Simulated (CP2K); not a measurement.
# C2H8OSi (SMILES CC[SiH2]O): BLYP-D3(BJ)/DZVP-MOLOPT-SR-GTH (core potential)

What is the energy change on altering one bond length of C2H8OSi at BLYP-D3(BJ)/DZVP-MOLOPT-SR-GTH (core potential)? 

Program for the calculation: CP2K 2026.2.

1 further run of the same task is left out (set aside as unsound or not needed).

### Step 1. The structure to begin with

C2H8OSi: 12 atoms, total charge 0, spin state singlet. SMILES: `CC[SiH2]O`. Geometry: relaxed at PBE0-D4/def2-TZVP. This is one conformer, not always the lowest.

Bond lengths: C1–C2 1.526 Å, C2–Si3 1.868 Å, Si3–O4 1.653 Å, C1–H5 1.094 Å, C1–H6 1.093 Å, C1–H7 1.093 Å, C2–H8 1.096 Å, C2–H9 1.097 Å, Si3–H10 1.494 Å, Si3–H11 1.484 Å, O4–H12 0.957 Å. Some angles: C1–C2–Si3 113.6°, C2–Si3–O4 112.4°, C1–C2–H8 110.5°, C1–C2–H9 110.5°, Si3–C2–H8 108.4°, Si3–C2–H9 107.5°, C2–C1–H5 111.5°, C2–C1–H6 111.3°, C2–C1–H7 111.8°, C2–Si3–H10 108.7°.

### Step 2. The energy at BLYP-D3(BJ)/DZVP-MOLOPT-SR-GTH (core potential)

File gas.inp:

```
&GLOBAL
   PROJECT_NAME gas
   RUN_TYPE ENERGY
   PRINT_LEVEL MEDIUM
&END

&FORCE_EVAL
   METHOD Quickstep
   &DFT
      BASIS_SET_FILE_NAME BASIS_MOLOPT
      POTENTIAL_FILE_NAME GTH_POTENTIALS
      CHARGE 0
      MULTIPLICITY 1
      &QS
         METHOD GPW
         EPS_DEFAULT 1.0E-10
      &END
      ! plane-wave cutoff in Ry
      &MGRID
         CUTOFF 400
         REL_CUTOFF 50
         NGRIDS 4
      &END
      &POISSON
         PERIODIC NONE
         POISSON_SOLVER MULTIPOLE
      &END
      ! SCF settings
      &SCF
         SCF_GUESS ATOMIC
         EPS_SCF 1.0E-06
         MAX_SCF 150
         ADDED_MOS 10
         &DIAGONALIZATION
            ALGORITHM STANDARD
         &END
         &MIXING
            METHOD BROYDEN_MIXING
            ALPHA 0.4
            NBUFFER 4
         &END
      &END
      ! functional
      &XC
         &XC_FUNCTIONAL BLYP
         &END
         &VDW_POTENTIAL
            POTENTIAL_TYPE PAIR_POTENTIAL
            &PAIR_POTENTIAL
               TYPE DFTD3(BJ)
               PARAMETER_FILE_NAME dftd3.dat
               REFERENCE_FUNCTIONAL BLYP
               R_CUTOFF 15
            &END
         &END
      &END
      &PRINT
         &MOMENTS
            PERIODIC F
            REFERENCE COM
            MAX_MOMENT 1
         &END
         &MO ON
            ENERGIES T
            OCCUPATION_NUMBERS T
            NDIGITS 6
            &EACH
               QS_SCF 0
            &END
            ADD_LAST NUMERIC
         &END
         &HIRSHFELD OFF
         &END
      &END
   &END
   ! atoms, cell and kinds
   &SUBSYS
      &CELL
         ABC [angstrom] 11.9 10.8 10.1
         PERIODIC NONE
      &END
      &COORD
         C     -1.462000    -0.315100    -0.130400
         C     -0.193100    -0.595200     0.670600
         Si     1.348100     0.138200    -0.088600
         O      1.258000     1.782700    -0.229600
         H     -1.384700    -0.701300    -1.150800
         H     -1.659100     0.758300    -0.198700
         H     -2.341400    -0.775300     0.326800
         H     -0.292100    -0.210900     1.691700
         H     -0.031100    -1.675800     0.767200
         H      1.555800    -0.473500    -1.435500
         H      2.530600    -0.124900     0.769100
         H      0.748100     2.137600    -0.957900
      &END
      &TOPOLOGY
         &CENTER_COORDINATES
         &END
      &END
      &KIND C
         BASIS_SET DZVP-MOLOPT-SR-GTH-q4
         POTENTIAL GTH-BLYP-q4
      &END
      &KIND Si
         BASIS_SET DZVP-MOLOPT-SR-GTH-q4
         POTENTIAL GTH-BLYP-q4
      &END
      &KIND O
         BASIS_SET DZVP-MOLOPT-SR-GTH-q6
         POTENTIAL GTH-BLYP-q6
      &END
      &KIND H
         BASIS_SET DZVP-MOLOPT-SR-GTH-q1
         POTENTIAL GTH-BLYP-q1
      &END
   &END
&END
```

The run is started by

```bash
$ OMP_NUM_THREADS=1 cp2k.psmp -i gas.inp > gas.out 2>&1
```

What it wrote:

```text
CP2K| version string:                                       CP2K version 2026.2
[...]
 GLOBAL| Method name                                                        CP2K
[...]
 GLOBAL| Run type                                                         ENERGY
[...]
 DFT| Spin restricted Kohn-Sham (RKS) calculation                            RKS
 DFT| Multiplicity                                                             1
[...]
 DFT| Charge                                                                   0
[...]
 FUNCTIONAL| BECKE88:
 FUNCTIONAL| LYP:
[...]
 QS| Method:                                                                 GPW
[...]
 QS| Density cutoff [a.u.]:                                                200.0
[...]
 QS| Relative density cutoff [a.u.]:                                        25.0
[...]
                             - Atoms:                                         12
[...]
                             - Spherical basis functions:                     92
[...]
 Number of electrons:                                                         26
[...]
     1 NoMix/Diag. 0.40E+00    1.5     1.23132600       -34.8602133882 -3.49E+01
[...]
    26 Broy./Diag. 0.40E+00    1.9     0.00000066       -36.0447234022 -6.68E-07
  *** SCF run converged in    26 steps ***
[...]
  Overlap energy of the core charge distribution:               0.00000141396965
  Self energy of the core charge distribution:                -89.96343051111944
  Core Hamiltonian energy:                                     26.79720514273394
  Hartree energy:                                              38.21153960934991
  Exchange-correlation energy:                                -11.07237322503152
  Dispersion energy:                                           -0.01766583207896
  Total energy:                                               -36.04472340217643
[...]
                     Mulliken Population Analysis
 #  Atom  Element  Kind  Atomic population                           Net charge
       1     C        1          4.238758                             -0.238758
       2     C        1          4.255684                             -0.255684
       3     Si       2          3.658318                              0.341682
       4     O        3          6.398123                             -0.398123
       5     H        4          0.931435                              0.068565
       6     H        4          0.931131                              0.068869
       7     H        4          0.929070                              0.070930
       8     H        4          0.924557                              0.075443
       9     H        4          0.927747                              0.072253
      10     H        4          0.975842                              0.024158
      11     H        4          0.969440                              0.030560
      12     H        4          0.859894                              0.140106
[...]
 ENERGY| Total FORCE_EVAL ( QS ) energy [hartree]            -36.044723402176430
[...]
```

Wall time 51 s (1 thread of Arm Neoverse V1, shared host); peak memory 1.5 GiB.

### Step 3. The distorted shape

File gas.inp:

```
&GLOBAL
  PROJECT gas
  RUN_TYPE ENERGY
  PRINT_LEVEL MEDIUM
&END GLOBAL

&FORCE_EVAL
  METHOD Quickstep
  &DFT
    BASIS_SET_FILE_NAME BASIS_MOLOPT
    POTENTIAL_FILE_NAME GTH_POTENTIALS
    ! Quickstep
    &QS
      METHOD GPW
      EPS_DEFAULT 1.0E-10
    &END QS
    ! plane-wave cutoff in Ry
    &MGRID
      CUTOFF 400
      REL_CUTOFF 50
      NGRIDS 4
    &END MGRID
    ! no periodic images
    &POISSON
      PERIODIC NONE
      POISSON_SOLVER MULTIPOLE
    &END POISSON
    ! SCF settings
    &SCF
      SCF_GUESS ATOMIC
      EPS_SCF 1.0E-06
      MAX_SCF 150
      ADDED_MOS 3
      &DIAGONALIZATION
        ALGORITHM STANDARD
      &END DIAGONALIZATION
      &MIXING
        METHOD PULAY_MIXING
        ALPHA 0.3
        NBUFFER 4
      &END MIXING
    &END SCF
    ! functional
    &XC
      &XC_FUNCTIONAL BLYP
      &END XC_FUNCTIONAL
      &VDW_POTENTIAL
        POTENTIAL_TYPE PAIR_POTENTIAL
        &PAIR_POTENTIAL
          TYPE DFTD3(BJ)
          PARAMETER_FILE_NAME dftd3.dat
          REFERENCE_FUNCTIONAL BLYP
          R_CUTOFF 15
        &END PAIR_POTENTIAL
      &END VDW_POTENTIAL
    &END XC
    &PRINT
      &MOMENTS
        PERIODIC F
        REFERENCE COM
        MAX_MOMENT 1
      &END MOMENTS
      &MO ON
        ENERGIES T
        OCCUPATION_NUMBERS T
        NDIGITS 6
        &EACH
          QS_SCF 0
        &END EACH
        ADD_LAST NUMERIC
      &END MO
      &HIRSHFELD OFF
      &END HIRSHFELD
    &END PRINT
  &END DFT
  ! atoms, cell and kinds
  &SUBSYS
    ! vacuum box
    &CELL
      ABC 12.9 10.8 10.5
      PERIODIC NONE
    &END CELL
    &COORD
      C     -2.477139    -0.091016    -0.771212
      C     -0.193100    -0.595200     0.670600
      Si     1.348100     0.138200    -0.088600
      O      1.258000     1.782700    -0.229600
      H     -2.399839    -0.477216    -1.791612
      H     -2.674239     0.982384    -0.839512
      H     -3.356539    -0.551216    -0.314012
      H     -0.292100    -0.210900     1.691700
      H     -0.031100    -1.675800     0.767200
      H      1.555800    -0.473500    -1.435500
      H      2.530600    -0.124900     0.769100
      H      0.748100     2.137600    -0.957900
    &END COORD
    &TOPOLOGY
      &CENTER_COORDINATES
      &END CENTER_COORDINATES
    &END TOPOLOGY
    &KIND C
      BASIS_SET DZVP-MOLOPT-SR-GTH-q4
      POTENTIAL GTH-BLYP-q4
    &END KIND
    &KIND Si
      BASIS_SET DZVP-MOLOPT-SR-GTH-q4
      POTENTIAL GTH-BLYP-q4
    &END KIND
    &KIND O
      BASIS_SET DZVP-MOLOPT-SR-GTH-q6
      POTENTIAL GTH-BLYP-q6
    &END KIND
    &KIND H
      BASIS_SET DZVP-MOLOPT-SR-GTH-q1
      POTENTIAL GTH-BLYP-q1
    &END KIND
  &END SUBSYS
&END FORCE_EVAL
```

The run is started by

```bash
$ OMP_NUM_THREADS=1 cp2k.psmp -i gas.inp -o gas.out
```

What it wrote, shortened:

```text
CP2K| version string:                                       CP2K version 2026.2
[...]
 GLOBAL| Method name                                                        CP2K
[...]
 GLOBAL| Run type                                                         ENERGY
[...]
 DFT| Spin restricted Kohn-Sham (RKS) calculation                            RKS
 DFT| Multiplicity                                                             1
[...]
 DFT| Charge                                                                   0
[...]
 FUNCTIONAL| BECKE88:
 FUNCTIONAL| LYP:
[...]
 QS| Method:                                                                 GPW
[...]
 QS| Density cutoff [a.u.]:                                                200.0
[...]
 QS| Relative density cutoff [a.u.]:                                        25.0
[...]
                             - Atoms:                                         12
[...]
                             - Spherical basis functions:                     92
[...]
 Number of electrons:                                                         26
[...]
     1 NoMix/Diag. 0.30E+00    1.5     1.23290122       -34.6711946902 -3.47E+01
[...]
    26 Pulay/Diag. 0.30E+00    1.8     0.00000079       -35.9101035153  4.79E-06
  *** SCF run converged in    26 steps ***
[...]
  Overlap energy of the core charge distribution:               0.00000140507508
  Self energy of the core charge distribution:                -89.96343051111944
  Core Hamiltonian energy:                                     26.33788553297272
  Hartree energy:                                              38.61394763245723
  Exchange-correlation energy:                                -10.88323793735266
  Dispersion energy:                                           -0.01526963734357
  Total energy:                                               -35.91010351531064
[...]
                     Mulliken Population Analysis
 #  Atom  Element  Kind  Atomic population                           Net charge
       1     C        1          4.179201                             -0.179201
       2     C        1          4.243381                             -0.243381
       3     Si       2          3.676282                              0.323718
[...]
 ENERGY| Total FORCE_EVAL ( QS ) energy [hartree]            -35.910103515310638
[...]
```

Wall time 49 s (1 thread of Arm Neoverse V1, shared host); peak memory 1.5 GiB.

### Step 4. Results

At BLYP-D3(BJ)/DZVP-MOLOPT-SR-GTH (core potential):

```
                                                         quantity          value
                                        first shape: total energy   -36.04472 Eh
                                       first shape: dipole moment         1.51 D
                                         first shape: HOMO energy       -6.51 eV
                                         first shape: LUMO energy        0.31 eV
                                       first shape: HOMO–LUMO gap        6.82 eV
                                   first shape: dispersion energy  -46.38 kJ/mol
                                    distorted shape: total energy   -35.91010 Eh
                                   distorted shape: dipole moment         1.33 D
                                     distorted shape: HOMO energy       -5.92 eV
                                     distorted shape: LUMO energy       -3.43 eV
                                   distorted shape: HOMO–LUMO gap        2.49 eV
                               distorted shape: dispersion energy  -40.09 kJ/mol
energy change with the C1–C2 bond stretched from 1.526 to 2.748 Å       3.663 eV
```

In words: One bond (distorted shape) is far stretched, which a spin-restricted single reference describes badly; a broken-symmetry solution may lie lower. With the C1–C2 bond stretched from 1.526 to 2.748 Å the energy rises by 3.66 eV (84 kcal/mol). The first shape isn't relaxed at this level, so the change isn't measured from a minimum. A restricted reference can't describe the breaking bond well at this length.
